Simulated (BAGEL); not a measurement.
**One shape, several levels: triplet C2H6MgO**

We compute a comparison of 3 runs (UHF/3-21G, ROHF/6-31G*, UHF/6-31G*) of triplet C2H6MgO. 

The results are computed with BAGEL 1.2.2.

24 further runs of the same task are left out: 24 set aside as unsound or not needed.

**1. Starting point**

C2H6MgO: 10 atoms, total charge 0, spin state triplet. SMILES of the parent species: `C[O][Mg][CH3]`. Geometry: a GFN2-xTB relaxation, a rough one for these elements and not checked as a minimum. That shape belongs to the parent species and isn't relaxed for this state.

Bond lengths: Mg1–C2 2.070 Å, Mg1–O6 1.699 Å, O6–C7 1.384 Å, C2–H3 1.084 Å, C2–H4 1.084 Å, C2–H5 1.083 Å, C7–H8 1.098 Å, C7–H9 1.099 Å, C7–H10 1.098 Å. Some angles: C2–Mg1–O6 133.4°, Mg1–O6–C7 174.2°, Mg1–C2–H3 108.0°, Mg1–C2–H4 108.1°, Mg1–C2–H5 111.7°, O6–C7–H8 110.8°, O6–C7–H9 110.2°, O6–C7–H10 110.7°, H3–C2–H4 109.3°, H3–C2–H5 109.8°.

**2. The energy at UHF/3-21G (density fitting with qzvpp-jkfit) (run 1)**

Input file input.json:

```json
{ "bagel" : [

{
  "title" : "molecule",
  "basis" : "3-21g",
  "df_basis" : "qzvpp-jkfit",
  "angstrom" : true,
  "geometry" : [
    { "atom" : "Mg", "xyz" : [    0.178220,   -1.105610,    0.281940 ] },
    { "atom" : "C", "xyz" : [    0.048170,   -0.715380,    2.310180 ] },
    { "atom" : "H", "xyz" : [   -0.912570,   -0.251260,    2.500760 ] },
    { "atom" : "H", "xyz" : [    0.839480,   -0.022030,    2.571430 ] },
    { "atom" : "H", "xyz" : [    0.142470,   -1.619750,    2.898580 ] },
    { "atom" : "O", "xyz" : [    0.055730,   -0.129880,   -1.103860 ] },
    { "atom" : "C", "xyz" : [   -0.063190,    0.773250,   -2.145650 ] },
    { "atom" : "H", "xyz" : [   -1.003320,    1.335700,   -2.068860 ] },
    { "atom" : "H", "xyz" : [   -0.053530,    0.245130,   -3.108910 ] },
    { "atom" : "H", "xyz" : [    0.768530,    1.489820,   -2.135600 ] }
  ]
},
{ "title" : "uhf", "nopen" : 2 },
{ "title" : "print", "file" : "orbitals.molden", "orbitals" : true }

]}
```

Command:

```sh
BAGEL_NUM_THREADS=1 BAGEL input.json > input.out
```

The program printed:

```text
* using 1 threads per process

  ===============================================================
  ===============================================================

  *** Geometry ***

  { "atom" : "Mg", "xyz" : [      0.336787,     -2.089300,      0.532789 ] },
  { "atom" : "C", "xyz" : [      0.091028,     -1.351872,      4.365608 ] },
  { "atom" : "H", "xyz" : [     -1.724507,     -0.474813,      4.725752 ] },
  { "atom" : "H", "xyz" : [      1.586387,     -0.041631,      4.859298 ] },
  { "atom" : "H", "xyz" : [      0.269229,     -3.060884,      5.477522 ] },
  { "atom" : "O", "xyz" : [      0.105314,     -0.245438,     -2.085993 ] },
  { "atom" : "C", "xyz" : [     -0.119412,      1.461231,     -4.054691 ] },
  { "atom" : "H", "xyz" : [     -1.896000,      2.524107,     -3.909579 ] },
  { "atom" : "H", "xyz" : [     -0.101157,      0.463229,     -5.874988 ] },
  { "atom" : "H", "xyz" : [      1.452311,      2.815352,     -4.035699 ] },

  Number of auxiliary basis functions:      447

  Since a DF basis is specified, we compute 2- and 3-index integrals:
    o Being stored without compression. Storage requirement is 0.010 GB

  Number of basis functions:       52
  Number of electrons      :       38

    * METHOD: MOLECULE                             0.14

  *** Open-shell HF ***

  === Nuclear Repulsion ===
   136.2296975309

      * DIIS with orbital gradients will be used.

  === UHF iteration (3-21g) ===
      0       -351.43569026          0.05170883           0.06
      1       -351.53713103          0.03855328           0.06
      2       -351.57802609          0.02676706           0.06
      3       -351.61047751          0.00172795           0.06
      4       -351.61170740          0.00063235           0.06
      5       -351.61191129          0.00024571           0.06
      6       -351.61197177          0.00007485           0.06
      7       -351.61197925          0.00003234           0.06
      8       -351.61198090          0.00001737           0.06
      9       -351.61198130          0.00000770           0.06
     10       -351.61198133          0.00000236           0.06
     11       -351.61198133          0.00000082           0.06
     12       -351.61198133          0.00000035           0.06
     13       -351.61198133          0.00000017           0.06
     14       -351.61198133          0.00000009           0.06
     15       -351.61198133          0.00000006           0.06
     16       -351.61198133          0.00000004           0.06
     17       -351.61198133          0.00000002           0.06
     18       -351.61198133          0.00000001           0.06
    * SCF iteration converged.

    * S^2 (UHF) is 2.0079

    * Permanent dipole moment:
           (    0.219985,    -0.964501,    -1.774300) a.u.

    * METHOD: UHF                                  1.21

    * METHOD: PRINT                                0.00

  ===============================================================
```

Run time: 1.6 s. Hardware: 1 thread of Intel Xeon Platinum 8375C at 2.90GHz (Ice Lake), shared host.

**3. The energy at ROHF/6-31G(d) (density fitting with qzvpp-jkfit, spherical functions) (run 2)**

Input file calc.json:

```json
{ "bagel": [

{
  "title": "molecule",
  "basis": "6-31gs.json",
  "df_basis": "qzvpp-jkfit",
  "angstrom": "true",
  "geometry": [
    { "atom": "Mg", "xyz": [    0.178220,   -1.105610,    0.281940 ] },
    { "atom": "C", "xyz": [    0.048170,   -0.715380,    2.310180 ] },
    { "atom": "H", "xyz": [   -0.912570,   -0.251260,    2.500760 ] },
    { "atom": "H", "xyz": [    0.839480,   -0.022030,    2.571430 ] },
    { "atom": "H", "xyz": [    0.142470,   -1.619750,    2.898580 ] },
    { "atom": "O", "xyz": [    0.055730,   -0.129880,   -1.103860 ] },
    { "atom": "C", "xyz": [   -0.063190,    0.773250,   -2.145650 ] },
    { "atom": "H", "xyz": [   -1.003320,    1.335700,   -2.068860 ] },
    { "atom": "H", "xyz": [   -0.053530,    0.245130,   -3.108910 ] },
    { "atom": "H", "xyz": [    0.768530,    1.489820,   -2.135600 ] }
  ]
},
{
  "title": "rohf",
  "nopen": 2
},
{
  "title": "print",
  "file": "orbitals.molden",
  "orbitals": "true"
}

]}
```

The basis set 6-31G* is read from a file made from the Basis Set Exchange's data (not shown).

Command:

```sh
BAGEL_NUM_THREADS=1 BAGEL calc.json > calc.out
```

The program printed:

```text
* using 1 threads per process

  ===============================================================
  ===============================================================

  *** Geometry ***

  { "atom" : "Mg", "xyz" : [      0.336787,     -2.089300,      0.532789 ] },
  { "atom" : "C", "xyz" : [      0.091028,     -1.351872,      4.365608 ] },
  { "atom" : "H", "xyz" : [     -1.724507,     -0.474813,      4.725752 ] },
  { "atom" : "H", "xyz" : [      1.586387,     -0.041631,      4.859298 ] },
  { "atom" : "H", "xyz" : [      0.269229,     -3.060884,      5.477522 ] },
  { "atom" : "O", "xyz" : [      0.105314,     -0.245438,     -2.085993 ] },
  { "atom" : "C", "xyz" : [     -0.119412,      1.461231,     -4.054691 ] },
  { "atom" : "H", "xyz" : [     -1.896000,      2.524107,     -3.909579 ] },
  { "atom" : "H", "xyz" : [     -0.101157,      0.463229,     -5.874988 ] },
  { "atom" : "H", "xyz" : [      1.452311,      2.815352,     -4.035699 ] },

  Number of auxiliary basis functions:      447

  Since a DF basis is specified, we compute 2- and 3-index integrals:
    o Being stored without compression. Storage requirement is 0.019 GB

  Number of basis functions:       72
  Number of electrons      :       38

    * METHOD: MOLECULE                             0.20

  *** Open-shell HF ***

  === Nuclear Repulsion ===
   136.2296975309

      * DIIS with orbital gradients will be used.

  === ROHF iteration (6-31gs.json) ===
      0       -353.32533740          0.04463056           0.10
      1       -353.44965373          0.03670686           0.09
      2       -353.50999551          0.02578222           0.08
      3       -353.56954380          0.00191968           0.08
      4       -353.57131015          0.00079587           0.08
      5       -353.57168557          0.00030481           0.09
      6       -353.57178902          0.00007414           0.08
      7       -353.57180800          0.00002596           0.09
      8       -353.57180975          0.00000973           0.09
      9       -353.57180965          0.00000506           0.09
     10       -353.57180953          0.00000253           0.09
     11       -353.57180950          0.00000079           0.09
     12       -353.57180949          0.00000030           0.09
     13       -353.57180949          0.00000011           0.09
     14       -353.57180949          0.00000004           0.09
     15       -353.57180950          0.00000002           0.08
     16       -353.57180950          0.00000001           0.08
     17       -353.57180950          0.00000001           0.09
    * SCF iteration converged.

    * S^2 (ROHF) is 2.0000

    * Permanent dipole moment:
           (    0.220540,    -0.939286,    -1.902363) a.u.

    * METHOD: ROHF                                 1.71

    * METHOD: PRINT                                0.01

  ===============================================================
```

Wall time 2.2 s (1 thread of Intel Xeon Platinum 8375C at 2.90GHz (Ice Lake), shared host); peak memory 0.094 GiB.

**4. A single-point energy at UHF/6-31G(d) (density fitting with qzvpp-jkfit, spherical functions) (run 3)**

Input file input.json:

```json
{ "bagel": [

{
  "title": "molecule",
  "basis": "6-31gs.json",
  "df_basis": "qzvpp-jkfit",
  "angstrom": true,
  "geometry": [
    { "atom": "Mg", "xyz": [       0.178220,      -1.105610,       0.281940 ] },
    { "atom": "C", "xyz": [       0.048170,      -0.715380,       2.310180 ] },
    { "atom": "H", "xyz": [      -0.912570,      -0.251260,       2.500760 ] },
    { "atom": "H", "xyz": [       0.839480,      -0.022030,       2.571430 ] },
    { "atom": "H", "xyz": [       0.142470,      -1.619750,       2.898580 ] },
    { "atom": "O", "xyz": [       0.055730,      -0.129880,      -1.103860 ] },
    { "atom": "C", "xyz": [      -0.063190,       0.773250,      -2.145650 ] },
    { "atom": "H", "xyz": [      -1.003320,       1.335700,      -2.068860 ] },
    { "atom": "H", "xyz": [      -0.053530,       0.245130,      -3.108910 ] },
    { "atom": "H", "xyz": [       0.768530,       1.489820,      -2.135600 ] }
  ]
},

{
  "title": "uhf",
  "nopen": 2
},

{
  "title": "print",
  "file": "orbitals.molden",
  "orbitals": true
}

]}
```

The basis set 6-31G* is read from a file made from the Basis Set Exchange's data (not shown).

Command:

```sh
BAGEL_NUM_THREADS=1 BAGEL input.json > input.out
```

The program printed:

```text
* using 1 threads per process

  ===============================================================
  ===============================================================

  *** Geometry ***

  { "atom" : "Mg", "xyz" : [      0.336787,     -2.089300,      0.532789 ] },
  { "atom" : "C", "xyz" : [      0.091028,     -1.351872,      4.365608 ] },
  { "atom" : "H", "xyz" : [     -1.724507,     -0.474813,      4.725752 ] },
  { "atom" : "H", "xyz" : [      1.586387,     -0.041631,      4.859298 ] },
  { "atom" : "H", "xyz" : [      0.269229,     -3.060884,      5.477522 ] },
  { "atom" : "O", "xyz" : [      0.105314,     -0.245438,     -2.085993 ] },
  { "atom" : "C", "xyz" : [     -0.119412,      1.461231,     -4.054691 ] },
  { "atom" : "H", "xyz" : [     -1.896000,      2.524107,     -3.909579 ] },
  { "atom" : "H", "xyz" : [     -0.101157,      0.463229,     -5.874988 ] },
  { "atom" : "H", "xyz" : [      1.452311,      2.815352,     -4.035699 ] },

  Number of auxiliary basis functions:      447

  Since a DF basis is specified, we compute 2- and 3-index integrals:
    o Being stored without compression. Storage requirement is 0.019 GB

  Number of basis functions:       72
  Number of electrons      :       38

    * METHOD: MOLECULE                             0.20

  *** Open-shell HF ***

  === Nuclear Repulsion ===
   136.2296975309

      * DIIS with orbital gradients will be used.

  === UHF iteration (6-31gs.json) ===
      0       -353.32533740          0.04463056           0.08
      1       -353.45250639          0.03666217           0.08
      2       -353.51323552          0.02576246           0.08
      3       -353.57232964          0.00186298           0.08
      4       -353.57418036          0.00077797           0.08
      5       -353.57453461          0.00031005           0.08
      6       -353.57465475          0.00007625           0.08
      7       -353.57466398          0.00002649           0.08
      8       -353.57466527          0.00001208           0.09
      9       -353.57466550          0.00000608           0.08
     10       -353.57466555          0.00000284           0.08
     11       -353.57466555          0.00000086           0.08
     12       -353.57466555          0.00000029           0.08
     13       -353.57466555          0.00000012           0.08
     14       -353.57466555          0.00000006           0.08
     15       -353.57466555          0.00000003           0.08
     16       -353.57466555          0.00000002           0.08
     17       -353.57466555          0.00000001           0.08
     18       -353.57466555          0.00000001           0.08
    * SCF iteration converged.

    * S^2 (UHF) is 2.0074

    * Permanent dipole moment:
           (    0.219524,    -0.934913,    -1.896750) a.u.

    * METHOD: UHF                                  1.70

    * METHOD: PRINT                                0.01

  ===============================================================
```

Run time: 2.2 s. Hardware: 1 thread of Intel Xeon Platinum 8375C at 2.90GHz (Ice Lake), shared host; peak memory 0.094 GiB.

**5. Overview of the runs**

| run | level | energy (Eh) | dipole moment (D) | ⟨S²⟩ | wall time |
| --- | --- | --- | --- | --- | --- |
| 1 | UHF/3-21G (density fitting with qzvpp-jkfit) | -351.611981 | 5.16 | 2.008 | 1.6 s |
| 2 | ROHF/6-31G* (density fitting with qzvpp-jkfit, spherical functions) | -353.571809 | 5.42 | 2.000 | 2.2 s |
| 3 | UHF/6-31G* (density fitting with qzvpp-jkfit, spherical functions) | -353.574666 | 5.40 | 2.007 | 2.2 s |

**6. Results**

| quantity | value |
| --- | --- |
| run 3: total energy | -353.57467 Eh |
| run 3: dipole moment | 5.40 D |
| run 3: ⟨S²⟩ | 2.007 |

In words: The dipole moment (its size) runs from 5.16 D (UHF/3-21G) to 5.42 D (ROHF/6-31G*). The two ends differ in method and basis. All runs together took 6 s, the longest 2.2 s.
